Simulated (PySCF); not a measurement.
# C₅H₁₃Si+: runs on many settings

Aim: see how C₅H₁₃Si+ (`CCC[Si+](C)C`) answers to the choice of functional, basis, grid and SCF options.

Programs: PySCF 2.14.0, with density-fitted response routines of our own. Each step states its level of theory. These are calculated values for one molecule, in the gas phase or a continuum, unless marked as measured. Atoms are numbered from 0 throughout.

## Step 1: The molecule as given

19 atoms, charge 1, multiplicity 1; geometry from: GFN2-xTB.

Bonds of the start (Å): C0–C1 1.52, C1–C2 1.54, C2–Si3 1.89, Si3–C4 1.88, Si3–C5 1.88, C0–H6 1.09, C0–H7 1.09, C0–H8 1.09, C1–H9 1.09, C1–H10 1.09, C2–H11 1.09, C2–H12 1.09, C4–H13 1.09, C4–H14 1.09, C4–H15 1.09, C5–H16 1.09, C5–H17 1.09, C5–H18 1.09.

## Step 2: Shielding tensors: HSE06/pcSseg-1

Job settings and geometry (Å):

```
{"job": {"kind": "nmr", "xc": "HSE06", "basis": "pcSseg-1", "pop": true}, "charge": 1, "multiplicity": 1}
C      2.149892     0.094117     0.332804
C      1.441252    -1.235404     0.128593
C      0.236196    -1.110959    -0.825836
Si    -1.019714     0.164966    -0.221262
C     -2.047502    -0.214721     1.309323
C     -1.135837     1.838681    -1.074253
H      1.501890     0.814464     0.833335
H      2.468668     0.515523    -0.617276
H      3.032647    -0.042370     0.950595
H      1.115834    -1.631509     1.091260
H      2.139991    -1.952832    -0.301955
H      0.607702    -0.837130    -1.818635
H     -0.231417    -2.094532    -0.928043
H     -2.208342    -1.286011     1.438331
H     -1.552089     0.145113     2.211524
H     -3.025279     0.265084     1.270336
H     -0.149483     2.227858    -1.329521
H     -1.635666     2.580866    -0.451790
H     -1.698547     1.768045    -2.004992
```

With the program's defaults for keys left out, this is: GIAO HSE06/pcSseg-1 NMR shielding, non-relativistic, gas phase.

Started as:

```bash
$ OMP_NUM_THREADS=1 python probes_run.py task.json out
```

One launch serves the whole session: the jobs run in the order shown.

Output:

```text
coarse grid: 15120 points
cycle   1  E = -487.0911226368  dE =  4.324e-01  |g| = 5.641e-01  |ddm| = 3.634e+00
cycle   2  E = -487.0506156906  dE =  4.051e-02  |g| = 6.846e-01  |ddm| = 1.214e+00
cycle   3  E = -487.1781778781  dE = -1.276e-01  |g| = 5.197e-02  |ddm| = 6.862e-01
cycle   4  E = -487.1786561795  dE = -4.783e-04  |g| = 2.812e-02  |ddm| = 6.563e-02
cycle   5  E = -487.1788535072  dE = -1.973e-04  |g| = 5.044e-03  |ddm| = 2.595e-02
cycle   6  E = -487.1788598003  dE = -6.293e-06  |g| = 1.595e-03  |ddm| = 5.844e-03
final grid: 137808 points
cycle   7  E = -487.2193099289  dE = -4.170e-05  |g| = 8.025e-03  |ddm| = 2.529e-02
cycle   8  E = -487.2193015041  dE =  8.425e-06  |g| = 9.679e-03  |ddm| = 1.274e-02
cycle   9  E = -487.2193252645  dE = -2.376e-05  |g| = 4.688e-04  |ddm| = 7.404e-03
cycle  10  E = -487.2193253093  dE = -4.483e-08  |g| = 1.806e-04  |ddm| = 5.955e-04
cycle  11  E = -487.2193253174  dE = -8.070e-09  |g| = 3.300e-05  |ddm| = 1.694e-04
cycle  12  E = -487.2193253176  dE = -2.312e-10  |g| = 1.326e-05  |ddm| = 3.785e-05
converged SCF energy = -487.2193253176

GIAO shielding tensors (ppm)
atom      isotropic    diamagn.    paramagn.     s11        s22        s33       span
  0 C      159.716     252.200     -92.483    141.241    158.799    179.109     37.868
  1 C      160.498     249.896     -89.398    147.085    161.965    172.444     25.359
  2 C      142.561     258.521    -115.960     99.168    160.481    168.034     68.866
  3 Si     -94.339     882.955    -977.294   -318.304   -225.434    260.721    579.026
  4 C      168.108     257.258     -89.150    136.484    176.143    191.697     55.212
  5 C      163.571     257.714     -94.142    127.774    173.103    189.836     62.062
  6 H       31.926      33.913      -1.987     28.158     31.461     36.158      8.000
  7 H       29.903      31.453      -1.550     26.956     28.248     34.505      7.549
  8 H       29.582      28.611       0.970     25.139     26.379     37.226     12.087
  9 H       29.312      32.414      -3.102     25.542     28.506     33.888      8.347
 10 H       29.317      29.583      -0.266     24.381     27.280     36.289     11.908
 11 H       28.657      32.736      -4.079     25.592     27.803     32.575      6.983
 12 H       29.073      31.381      -2.309     25.545     26.503     35.170      9.625
 13 H       29.112      30.024      -0.911     24.854     27.498     34.986     10.132
 14 H       29.657      30.694      -1.037     25.933     26.950     36.087     10.154
 15 H       29.288      27.892       1.395     25.080     27.023     35.760     10.680
 16 H       29.260      31.611      -2.351     25.294     27.942     34.543      9.248
 17 H       29.157      29.213      -0.056     25.128     27.240     35.103      9.976
 18 H       29.623      28.097       1.525     25.703     26.663     36.502     10.799
```

Wall time 50 s (1 thread of Arm Neoverse V1, shared host); peak memory 0.91 GiB.

The references, computed at this level on geometries of the same kind, shield at (ppm): 1H TMS 31.72, 13C TMS 186.2, 29Si TMS 346.4. Their shielding less the atom's gives the shift. The references are single molecules in the gas phase. Atoms listed in one row are averaged.

| atoms | environment | σ (ppm) | δ (ppm) |
| --- | --- | --- | --- |
| C2 | sp3 CH2 bonded to Si | 142.6 | 43.7 |
| C0 | methyl carbon | 159.7 | 26.5 |
| C1 | sp3 CH2 | 160.5 | 25.7 |
| C4, C5 | methyl carbon bonded to Si | 165.8 | 20.4 |
| H11, H12 | hydrogen on an sp3 CH2 bonded to Si | 28.86 | 2.85 |
| H9, H10 | hydrogen on an sp3 CH2 | 29.31 | 2.40 |
| H13, H14, H15, H16, H17, H18 | hydrogen on a methyl carbon bonded to Si | 29.35 | 2.37 |
| H6, H7, H8 | hydrogen on a methyl carbon | 30.47 | 1.25 |
| Si3 | silicon bonded to 3 C | -94.3 | 440.7 |

The run also stored atomic charges by several schemes (e):

| atoms | Mulliken | IAO | Hirshfeld | ESP fit |
| --- | --- | --- | --- | --- |
| C0 | -0.30 | -0.42 | -0.10 | -0.33 |
| C1 | -0.29 | -0.24 | -0.05 | 0.19 |
| C2 | -0.53 | -0.54 | -0.13 | -0.54 |
| Si3 | 1.02 | 1.28 | 0.71 | 1.06 |
| C4, C5 | -0.63 | -0.72 | -0.17 | -0.72 |

Mayer bond orders: C0–C1 1.05, C1–C2 1.01, C2–Si3 0.99, Si3–C4 1.05, Si3–C5 1.05.

The fields below are evaluated on a grid from the run's orbitals.

Frontier orbitals at HSE06/pcSseg-1, with the share of their density that lies nearest to each atom:

| orbital | energy (eV) | lies on |
| --- | --- | --- |
| HOMO | -13.02 | H10 22 %; C2 15 %; Si3 11 % |
| LUMO | -7.95 | Si3 62 % |

ELF in a plane through or near 6 of the atoms.

Values, 10 rows by 14 columns:
```
0.00 0.00 0.00 0.00 0.00 0.00 0.00 0.00 0.00 0.00 0.00 0.00 0.00 0.00
0.00 0.00 0.00 0.00 0.00 0.00 0.00 0.00 0.00 0.00 0.00 0.00 0.00 0.00
0.00 0.00 0.00 0.00 0.09 0.18 0.00 0.02 0.59 0.67 0.10 0.04 0.00 0.00
0.00 0.00 0.00 0.04 0.98 1.00 0.16 0.03 0.52 0.13 0.94 0.99 0.04 0.00
0.00 0.00 0.00 0.05 0.54 0.75 0.06 0.16 0.85 0.69 0.81 0.95 0.02 0.00
0.00 0.00 0.01 0.24 0.52 0.66 0.06 0.14 0.22 0.37 0.04 0.00 0.00 0.00
0.00 0.00 0.01 0.47 1.00 0.86 0.05 0.05 0.58 0.78 0.98 0.73 0.00 0.00
0.00 0.00 0.00 0.25 0.95 0.64 0.00 0.89 1.00 0.52 0.70 0.23 0.00 0.00
0.00 0.00 0.00 0.00 0.00 0.00 0.00 0.12 0.68 0.06 0.02 0.00 0.00 0.00
0.00 0.00 0.00 0.00 0.00 0.00 0.00 0.00 0.00 0.00 0.00 0.00 0.00 0.00
```
The map spans 11.0 Å across and 10.2 Å up, centred on the molecule. Atoms in the plane (x, y in Å): C4 (1.8, 1.6), H7 (-2.1, -1.5), H9 (-1.6, 1.5), H15 (2.9, 1.5), H16 (1.0, -2.4), H17 (2.5, -1.7).

On the surface of density 0.002 e/bohr³ the electrostatic potential runs from 3.31 to 7.54 V.

## Step 3: Excited states and response: PBE0/def2-SVPD

The job, as its differences from that of step 2:

```diff
@@ -1,2 +1,2 @@
-{"job": {"kind": "nmr", "xc": "HSE06", "basis": "pcSseg-1", "pop": true}, "charge": 1, "multiplicity": 1}
+{"job": {"kind": "uv", "xc": "PBE0", "basis": "def2-SVPD", "nstates": 25, "ntriplets": 2, "tda": false, "scf": {"level_shift": 0.2, "conv": 1e-08}}, "charge": 1, "multiplicity": 1}
 C      2.149892     0.094117     0.332804
```

Method: TDDFT PBE0/def2-SVPD, vertical, gas phase, core orbitals frozen in the response.

Output:

```text
final grid: 137808 points
cycle   1  E = -486.9609009186  dE =  3.868e-01  |g| = 3.644e-01  |ddm| = 5.186e+00
cycle   2  E = -486.9985247600  dE = -3.762e-02  |g| = 1.775e-01  |ddm| = 1.197e+00
cycle   3  E = -487.0075007242  dE = -8.976e-03  |g| = 2.328e-02  |ddm| = 3.980e-01
cycle   4  E = -487.0077234359  dE = -2.227e-04  |g| = 1.092e-02  |ddm| = 8.416e-02
cycle   5  E = -487.0077606380  dE = -3.720e-05  |g| = 2.473e-03  |ddm| = 2.635e-02
cycle   6  E = -487.0077637684  dE = -3.130e-06  |g| = 8.247e-04  |ddm| = 8.388e-03
cycle   7  E = -487.0077641664  dE = -3.980e-07  |g| = 2.963e-04  |ddm| = 2.657e-03
cycle   8  E = -487.0077642313  dE = -6.490e-08  |g| = 9.824e-05  |ddm| = 1.029e-03
cycle   9  E = -487.0077642420  dE = -1.072e-08  |g| = 3.804e-05  |ddm| = 3.390e-04
cycle  10  E = -487.0077642441  dE = -2.090e-09  |g| = 1.593e-05  |ddm| = 1.305e-04
level shift removed, Fock matrix diagonalised once more
converged SCF energy = -487.0077642441

Static polarisability (au): isotropic 80.442, principal 69.590 81.842 89.894

Singlet excitations
state   eV       nm        f      main configurations
  1   4.4915    276.0   0.00124   H->L 0.96
  2   5.1211    242.1   0.00162   H-1->L 0.83, H-3->L 0.10
  3   5.4125    229.1   0.01215   H-2->L 0.91
  4   5.4945    225.7   0.00121   H-3->L 0.85, H-1->L 0.08
  5   6.1031    203.1   0.00935   H-4->L 0.94
  6   6.9338    178.8   0.00322   H-5->L 0.97
  7   7.3646    168.4   0.00144   H-6->L 0.93
  8   7.6371    162.3   0.04996   H-7->L 0.75, H-8->L 0.10
  9   7.6870    161.3   0.01802   H-8->L 0.55, H-7->L 0.16, H-9->L 0.16
 10   7.7897    159.2   0.03229   H->L+1 0.53, H-9->L 0.41
 11   7.9427    156.1   0.15935   H->L+1 0.33, H-9->L 0.32, H-8->L 0.31
 12   8.2912    149.5   0.03169   H-1->L+1 0.94
 13   8.4100    147.4   0.01766   H-2->L+1 0.78, H-11->L 0.16
 14   8.4927    146.0   0.03851   H-10->L 0.85
 15   8.5708    144.7   0.04224   H-11->L 0.80, H-2->L+1 0.13
 16   8.9109    139.1   0.14041   H-3->L+1 0.86, H->L+2 0.09
 17   9.1703    135.2   0.06675   H->L+2 0.84, H-3->L+1 0.08
 18   9.2856    133.5   0.02695   H-4->L+1 0.93
 19   9.4633    131.0   0.02453   H->L+4 0.88
 20   9.5538    129.8   0.07153   H->L+3 0.90
 21   9.6721    128.2   0.03539   H-1->L+2 0.91
 22   9.8464    125.9   0.00130   H-2->L+2 0.90
 23   9.8817    125.5   0.00213   H-1->L+3 0.39, H-5->L+1 0.20, H->L+5 0.16
 24   9.9563    124.5   0.02079   H-12->L 0.67, H-1->L+4 0.09
 25   9.9965    124.0   0.02476   H->L+5 0.50, H-1->L+3 0.25, H-1->L+4 0.14

Triplet excitations (Tamm-Dancoff, eV): 4.1135 4.8526
```

Run time: 66 s. Hardware: 1 thread of Arm Neoverse V1, shared host; peak memory 0.94 GiB.

The orbitals next to the gap, with their largest atomic shares:

| orbital | eV | atoms |
| --- | --- | --- |
| HOMO−3 | -14.50 | C4 27 %, Si3 19 %, C5 16 % |
| HOMO−2 | -14.02 | C0 31 %, C2 20 %, C1 19 % |
| HOMO−1 | -13.82 | C1 24 %, C0 21 %, H9 13 % |
| HOMO | -13.35 | C1 22 %, C2 18 %, H10 13 % |
| LUMO | -7.45 | Si3 51 %, C4 11 %, C5 11 % |
| LUMO+1 | -4.44 | Si3 39 %, C4 14 %, C5 12 % |
| LUMO+2 | -2.98 | Si3 15 %, C4 13 %, C5 11 % |

With each of the 25 states as a Gaussian band of 0.4 eV half-width at 1/e, the curve within the window shown has maxima at 228 nm (ε 600), 156 nm (ε 10,000), 137 nm (ε 10,000) L/(mol cm). Beyond the last state computed it falls off for lack of states. The curve at chosen wavelengths:

nm, ε (L/mol/cm) and a bar:
```
      120       1257 ####
      128       7269 ######################
      136      10020 ##############################
      144       8366 #########################
      152       9288 ############################
      160       9076 ###########################
      168       2944 #########
      175        590 ##
      183        162 
      191        195 #
      199        365 #
      207        422 #
      215        451 #
      223        562 ##
      231        585 ##
      239        444 #
      247        262 #
      255        138 
      263         83 
      270         66 
      278         55 
      286         44 
      294         31 
      302         19 
      310         11 
      318          5
```

Leading natural transition orbitals of singlet state 11: the hole lies on H14, H18 about 16 % each; C4, C5 about 12 % each; H13 10 %; the particle on Si3 63 %.

Leading natural transition orbitals of singlet state 1: the hole lies on C2 21 %; H10 17 %; Si3 15 %; the particle on Si3 62 %.

Ground-state properties from the same run:

| property | computed |
| --- | --- |
| polarisability (Å³) | 11.92 |
| HOMO–LUMO gap (eV) | 5.90 |
| −ε(HOMO) (eV) | 13.35 |

(Continued in part 2 of 3.)
